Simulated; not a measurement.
**ClFH10O3Si4 (built from SMILES Cl.F[Si](O[SiH3])(O[SiH3])O[SiH3]): search for a transition state**

Is there a first-order saddle for this four-centre ligand exchange, which should form Si1–Cl10, O2–H9 and break Si1–O2, H9–Cl10, and which two structures does it connect?

Program: an electronic-structure code, Gaussian basis. Level of theory: PBE0-D4, def2-SVP first, then def2-TZVP. These are calculated values, not measurements.

151 further runs of the same task are left out: 151 set aside as unsound or not needed.

## Step 1: Starting geometry

The guess: 19 atoms, charge 0, spin multiplicity 1.

Atoms are counted from 1 here; the program's logs count them from 0.

Bond lengths: Si1–O2 1.773 Å, Si1–O4 1.597 Å, Si1–O6 1.591 Å, Si1–F8 1.639 Å, O2–Si3 1.675 Å, O2–H9 1.030 Å, Si3–H11 1.454 Å, Si3–H12 1.460 Å, Si3–H13 1.455 Å, O4–Si5 1.629 Å, Si5–H14 1.457 Å, Si5–H15 1.465 Å, Si5–H16 1.463 Å, O6–Si7 1.630 Å, Si7–H17 1.460 Å, Si7–H18 1.459 Å, Si7–H19 1.464 Å. Angles: O2–Si1–O4 117.9°, O2–Si1–O6 121.0°, O2–Si1–F8 88.0°, O4–Si1–O6 118.8°, O4–Si1–F8 99.8°, O6–Si1–F8 97.6°, Si1–O2–Si3 130.3°, Si1–O2–H9 99.1°, Si3–O2–H9 129.8°, O2–Si3–H11 106.8°, O2–Si3–H12 99.6°, O2–Si3–H13 107.5°, H11–Si3–H12 113.7°, H11–Si3–H13 114.3°, H12–Si3–H13 113.5°, Si1–O4–Si5 146.2°, O4–Si5–H14 102.1°, O4–Si5–H15 107.3° and more.

Geometry (Å):

| atom | x (Å) | y (Å) | z (Å) |
| --- | --- | --- | --- |
| Si1 | -0.1477 | 0.1108 | 0.3446 |
| O2 | 0.3418 | -0.8028 | -1.0940 |
| Si3 | 1.8582 | -1.3099 | -1.5925 |
| O4 | -0.1641 | 1.7047 | 0.2479 |
| Si5 | 0.5446 | 3.0291 | -0.3819 |
| O6 | -0.9406 | -0.5934 | 1.5306 |
| Si7 | -2.0296 | -1.5756 | 2.2430 |
| F8 | 1.3659 | -0.1168 | 0.9321 |
| H9 | -0.5472 | -0.7768 | -1.6126 |
| Cl10 | -2.1044 | 0.0291 | -1.0761 |
| H11 | 2.3046 | -2.3064 | -0.6328 |
| H12 | 1.5110 | -1.8659 | -2.8976 |
| H13 | 2.7089 | -0.1319 | -1.6716 |
| H14 | -0.1836 | 4.1068 | 0.2746 |
| H15 | 0.3582 | 2.9741 | -1.8342 |
| H16 | 1.9701 | 2.9843 | -0.0562 |
| H17 | -3.2296 | -1.6518 | 1.4153 |
| H18 | -2.2560 | -0.9331 | 3.5330 |
| H19 | -1.3601 | -2.8747 | 2.3285 |

Distances that are to change: Si1–Cl10 2.42 Å, O2–H9 1.03 Å, Si1–O2 1.77 Å, H9–Cl10 1.83 Å.

## Step 2: Relaxing the guess with the reacting distances held

hold/in.yaml reads:

```yaml
crystal:
  periodic: [false, false, false]
  atoms:
    - {symbol: Si, position_ang: [-0.147700, 0.110800, 0.344600]}
    - {symbol: O, position_ang: [0.341800, -0.802800, -1.094000]}
    - {symbol: Si, position_ang: [1.858200, -1.309900, -1.592500]}
    - {symbol: O, position_ang: [-0.164100, 1.704700, 0.247900]}
    - {symbol: Si, position_ang: [0.544600, 3.029100, -0.381900]}
    - {symbol: O, position_ang: [-0.940600, -0.593400, 1.530600]}
    - {symbol: Si, position_ang: [-2.029600, -1.575600, 2.243000]}
    - {symbol: F, position_ang: [1.365900, -0.116800, 0.932100]}
    - {symbol: H, position_ang: [-0.547200, -0.776800, -1.612600]}
    - {symbol: Cl, position_ang: [-2.104400, 0.029100, -1.076100]}
    - {symbol: H, position_ang: [2.304600, -2.306400, -0.632800]}
    - {symbol: H, position_ang: [1.511000, -1.865900, -2.897600]}
    - {symbol: H, position_ang: [2.708900, -0.131900, -1.671600]}
    - {symbol: H, position_ang: [-0.183600, 4.106800, 0.274600]}
    - {symbol: H, position_ang: [0.358200, 2.974100, -1.834200]}
    - {symbol: H, position_ang: [1.970100, 2.984300, -0.056200]}
    - {symbol: H, position_ang: [-3.229600, -1.651800, 1.415300]}
    - {symbol: H, position_ang: [-2.256000, -0.933100, 3.533000]}
    - {symbol: H, position_ang: [-1.360100, -2.874700, 2.328500]}
basis:
  gaussian: {orbitals: def2-SVP}
hamiltonian: {xc: pbe0, dispersion: d4}
relax: {f_tol: 0.04, max_steps: 150, escape_saddle: false, constraints: [{distance: [0, 9]}, {distance: [1, 8]}, {distance: [0, 1]}, {distance: [8, 9]}]}
```

Command:

```console
> dft run in.yaml --threads 4 --pin off --events-out ev --progress --plain --max-ram 46080MiB --backend cuda --devices 0, --max-vram 37GiB
```

The runs that follow: A starting Hessian; Saddle search in the small basis; Saddle search in triple zeta; Checking the order of the point; Relaxing after a step of 0.30 Å one way along the mode; Relaxing after a step of 0.30 Å the other way along the mode.

Q: Predict the outcome of this session. Wanted: imaginary mode; barrier from the start side; barrier from the end side; energy of the step; pairs that change; zero-point energy at the saddle.

**Answer**, as computed:

```
                       quantity                                          value
                 imaginary mode                                      106i cm⁻¹
    barrier from the start side                                    91.3 kJ/mol
      barrier from the end side                                     1.1 kJ/mol
             energy of the step                                   +90.2 kJ/mol
              pairs that change  Si1–Cl10 formed, O2–H9 formed, H9–Cl10 broken
zero-point energy at the saddle                                       2.913 eV
```

In words: The point has a single imaginary mode (106i cm⁻¹), as a transition state must. It joins the planned start and end. At PBE0-D4/def2-TZVP the electronic barrier is 91.3 kJ/mol, about 37 kT at 298 K, and the step runs 90.2 kJ/mol uphill. A step off the saddle overshot and began above it in energy, so the link to its end is likely but not proven. The ends are the nearest minima, not always the lowest complexes.

Cost: 159 of the runs behind this (inputs of 2 to 19 atoms) needed 0.1 s to 5.6 min of wall time each (median 3.1 s), on 4 threads of AMD EPYC 7R13, plus one NVIDIA H100 GPU for 99 of the runs. Of these: PBE0-D4/def2-SVP (5 runs, 19 atoms), 3.5 s to 3.8 min each on 4 threads, plus one NVIDIA H100 GPU for 2 of the runs; PBE0-D4/def2-TZVP (2 runs, 19 atoms), 37 to 47 s each on one NVIDIA H100 GPU, with 4 threads; PBE0-D4/def2-TZVP relaxation (4 runs, 2 to 17 atoms), 0.4 s to 5.6 min each on 4 threads, plus one NVIDIA H100 GPU for 2 of the runs; PBE0-D4/def2-TZVP vibrational analysis (6 runs, 2 to 19 atoms), 1.2 s to 3.5 min each on 4 threads, plus one NVIDIA H100 GPU for 4 of the runs. This isn't a like-for-like benchmark. The hosts and some GPUs were shared with other jobs. The program was a development build.
